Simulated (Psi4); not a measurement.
# TiH4 (SMILES [H][Ti]([H])([H])[H]) at B3LYP/6-31G(d) (spherical functions)

Aim: the energy change on altering one bond length of TiH4 at B3LYP/6-31G* (spherical functions), from 2 runs. 

Program for the calculation: Psi4 1.11.

9 further runs of the same task are left out: 8 that didn't finish, 1 set aside as unsound or not needed.

**1. Starting point**

The species is TiH4 (5 atoms), meant as a singlet with charge 0. SMILES: `[H][Ti]([H])([H])[H]`. The shape comes from GFN2-xTB, which is rough for such elements, and wasn't checked as a minimum.

Bond lengths: Ti1–H2 1.731 Å, Ti1–H3 1.731 Å, Ti1–H4 1.731 Å, Ti1–H5 1.731 Å. Angles: H2–Ti1–H3 109.4°, H2–Ti1–H4 109.4°, H2–Ti1–H5 109.5°, H3–Ti1–H4 109.5°, H3–Ti1–H5 109.5°, H4–Ti1–H5 109.4°.

**2. Energy and forces at B3LYP/6-31G(d) (spherical functions)**

Contents of h4ti.in:

```
memory 1.6 GB

molecule {
  Ti    -0.00001890    -0.00039684    -0.00028346
  H      0.02071140    -0.03178519     3.27105923
  H      3.07825047     0.01972874    -1.10792753
  H     -1.55760676     2.67683485    -1.05354121
  H     -1.54133622    -2.66440045    -1.10928813
  units bohr
  symmetry c1
}

set basis 6-31G*
set puream true
set e_convergence 1e-09
set d_convergence 1e-08
set scf_type pk
set dft_radial_points 99
set dft_spherical_points 590

e_tot, wfn = gradient("b3lyp", return_wfn=True)
oeprop(wfn, "MAYER_INDICES", "QUADRUPOLE", "WIBERG_LOWDIN_INDICES", title="B3LYP")
```

Launch:

```console
psi4 -n 1 h4ti.in h4ti.out
```

h4ti.out:

```text
[...]
  Running in c1 symmetry.
[...]
  Nuclear repulsion =   28.021838301873711
[...]
  Multiplicity = 1
[...]
  Nalpha       = 13
  Nbeta        = 13
[...]
    Number of basis functions: 42
[...]
   @RKS iter   1:  -851.62469360044474   -4.89402e-01   6.96753e-03 DIIS/ADIIS
[...]
   @RKS iter   9:  -851.68845657114889   -4.70664e-11   1.03783e-09 DIIS
[...]
    Orbital Energies [Eh]
    ---------------------
    Doubly Occupied:
       1A   -178.968241     2A    -20.005079     3A    -16.718879
       4A    -16.718874     5A    -16.718870     6A     -2.449981
       7A     -1.557238     8A     -1.557222     9A     -1.557213
      10A     -0.346083    11A     -0.320486    12A     -0.320458
      13A     -0.320445
[...]
  @RKS Final Energy:  -851.68845657114889
   => Energetics <=
    Nuclear Repulsion Energy =             28.0218383018737107
    One-Electron Energy =               -1219.5479392896095305
    Two-Electron Energy =                 374.7808118682534086
    DFT Exchange-Correlation Energy =     -34.9431674516664827
    Empirical Dispersion Energy =           0.0000000000000000
    VV10 Nonlocal Energy =                  0.0000000000000000
    Total Energy =                       -851.6884565711488904
[...]
  -Total Gradient:
     Atom            X                  Y                   Z
    ------   -----------------  -----------------  -----------------
       1       -0.000004215237    -0.000032815684    -0.000023015513
       2        0.000061413703    -0.000054348180     0.007712374060
       3        0.007260348214     0.000041859526    -0.002593213106
       4       -0.003684130988     0.006306439018    -0.002473209542
       5       -0.003632101950    -0.006261486476    -0.002623100395
[...]
 Multipole Moments:
 ------------------------------------------------------------------------------------
     Multipole            Electronic (a.u.)      Nuclear  (a.u.)        Total (a.u.)
 ------------------------------------------------------------------------------------
 L = 1.  Multiply by 2.5417464519 to convert [e a0] to [Debye]
 Dipole X            :         -0.0000846            0.0000469           -0.0000378
 Dipole Y            :         -0.0015349            0.0009746           -0.0005603
 Dipole Z            :         -0.0011237            0.0007122           -0.0004115
 Magnitude           :                                                    0.0006962
 L = 2.  Multiply by 1.3450342976 to convert [e a0^2] to [Debye ang]
 Quadrupole XX       :        -31.9950514           14.2779111          -17.7171403
 Quadrupole XY       :          0.0032214           -0.0026474            0.0005740
[...]
```

Run time: 6 s. Hardware: 1 thread of AMD EPYC 9R45 (Zen 5), shared host; peak memory 0.56 GiB.

**3. The distorted shape, same level**

Contents of job.py:

```python
import psi4

psi4.set_memory('1600 MB')
psi4.set_num_threads(1)
psi4.core.set_output_file('psi4.out', False)

geom = psi4.geometry("""
0 1
Ti     0.412091    -0.708542     0.278517
H      0.423061    -0.725152     2.009637
H      2.041041    -0.697892    -0.307623
H     -0.824250     1.416520    -0.557510
H     -0.403539    -2.118272    -0.308343
symmetry c1
""")

psi4.set_options({
    'reference': 'rks',
    'puream': True,
    'e_convergence': 1e-09,
    'd_convergence': 1e-08,
    'scf_type': 'pk',
    'dft_radial_points': 99,
    'dft_spherical_points': 590,
})

e_tot, wfn = psi4.gradient('b3lyp/6-31G*', return_wfn=True)
print('gradient / Eh bohr^-1')
print(e_tot.np.round(6))
print(f'energy = {wfn.energy():.10f} Eh')
```

Launch:

```console
python job.py
```

psi4.out:

```text
[...]
  Running in c1 symmetry.
[...]
  Nuclear repulsion =   25.663619486246294
[...]
  Multiplicity = 1
[...]
  Nalpha       = 13
  Nbeta        = 13
[...]
    Number of basis functions: 42
[...]
   @RKS iter   1:  -851.52419802797976   -4.66989e-01   8.36363e-03 DIIS/ADIIS
[...]
   @RKS iter  13:  -851.62400750018696   -2.34195e-11   9.73767e-09 DIIS
[...]
    Orbital Energies [Eh]
    ---------------------
    Doubly Occupied:
       1A   -178.993006     2A    -20.027150     3A    -16.741586
       4A    -16.741081     5A    -16.741073     6A     -2.470532
       7A     -1.577336     8A     -1.577223     9A     -1.577203
      10A     -0.354547    11A     -0.336290    12A     -0.336262
      13A     -0.255656
[...]
  @RKS Final Energy:  -851.62400750018696
   => Energetics <=
    Nuclear Repulsion Energy =             25.6636194862462936
    One-Electron Energy =               -1214.4115417159191566
    Two-Electron Energy =                 371.9967079624235566
    DFT Exchange-Correlation Energy =     -34.8727932329376458
    Empirical Dispersion Energy =           0.0000000000000000
    VV10 Nonlocal Energy =                  0.0000000000000000
    Total Energy =                       -851.6240075001869627
[...]
 Multipole Moments:
 ------------------------------------------------------------------------------------
     Multipole            Electronic (a.u.)      Nuclear  (a.u.)        Total (a.u.)
 ------------------------------------------------------------------------------------
 L = 1.  Multiply by 2.5417464519 to convert [e a0] to [Debye]
 Dipole X            :          0.6721220           -0.3861285            0.2859935
 Dipole Y            :         -1.1569454            0.6647448           -0.4922006
 Dipole Z            :          0.4534774           -0.2604236            0.1930537
 Magnitude           :                                                    0.6011018
[...]
  -Total Gradient:
     Atom            X                  Y                   Z
    ------   -----------------  -----------------  -----------------
       1        0.017177346320    -0.029581827760     0.011605745270
       2       -0.000107082540     0.000236796756     0.009622148783
       3        0.008989639170     0.000368403429    -0.003406925384
       4       -0.021289557978     0.036579574935    -0.014386373195
       5       -0.004773184823    -0.007605025361    -0.003434182923
[...]
```

Standard output:

```text
gradient / Eh bohr^-1
[[ 0.017177 -0.029582  0.011606]
 [-0.000107  0.000237  0.009622]
 [ 0.00899   0.000368 -0.003407]
 [-0.02129   0.03658  -0.014386]
 [-0.004773 -0.007605 -0.003434]]
energy = -851.6240075002 Eh
```

It took 6.6 s on 1 thread of AMD EPYC 9R45 (Zen 5), shared host; peak memory 0.55 GiB.

**4. Summary of results**

Level: B3LYP/6-31G* (spherical functions).

```
                                                          quantity          value
                                         first shape: total energy  -851.68846 Eh
                                        first shape: dipole moment         0.00 D
                                          first shape: HOMO energy       -8.72 eV
                                          first shape: LUMO energy       -3.26 eV
                                        first shape: HOMO–LUMO gap        5.46 eV
                             first shape: largest force on an atom     0.397 eV/Å
                                     distorted shape: total energy  -851.62401 Eh
                                    distorted shape: dipole moment         1.53 D
                                      distorted shape: HOMO energy       -6.96 eV
                                      distorted shape: LUMO energy       -3.90 eV
                                    distorted shape: HOMO–LUMO gap        3.06 eV
                         distorted shape: largest force on an atom     2.299 eV/Å
energy change with the Ti1–H4 bond stretched from 1.731 to 2.597 Å       1.754 eV
```

With the Ti1–H4 bond stretched from 1.731 to 2.597 Å the energy rises by 1.75 eV (169 kJ/mol). The first shape isn't relaxed at this level, so the change isn't measured from a minimum. A restricted reference can't describe the breaking bond well at this length. The largest force (first shape) is 0.40 eV/Å: the shape isn't a stationary point for this species at this level.
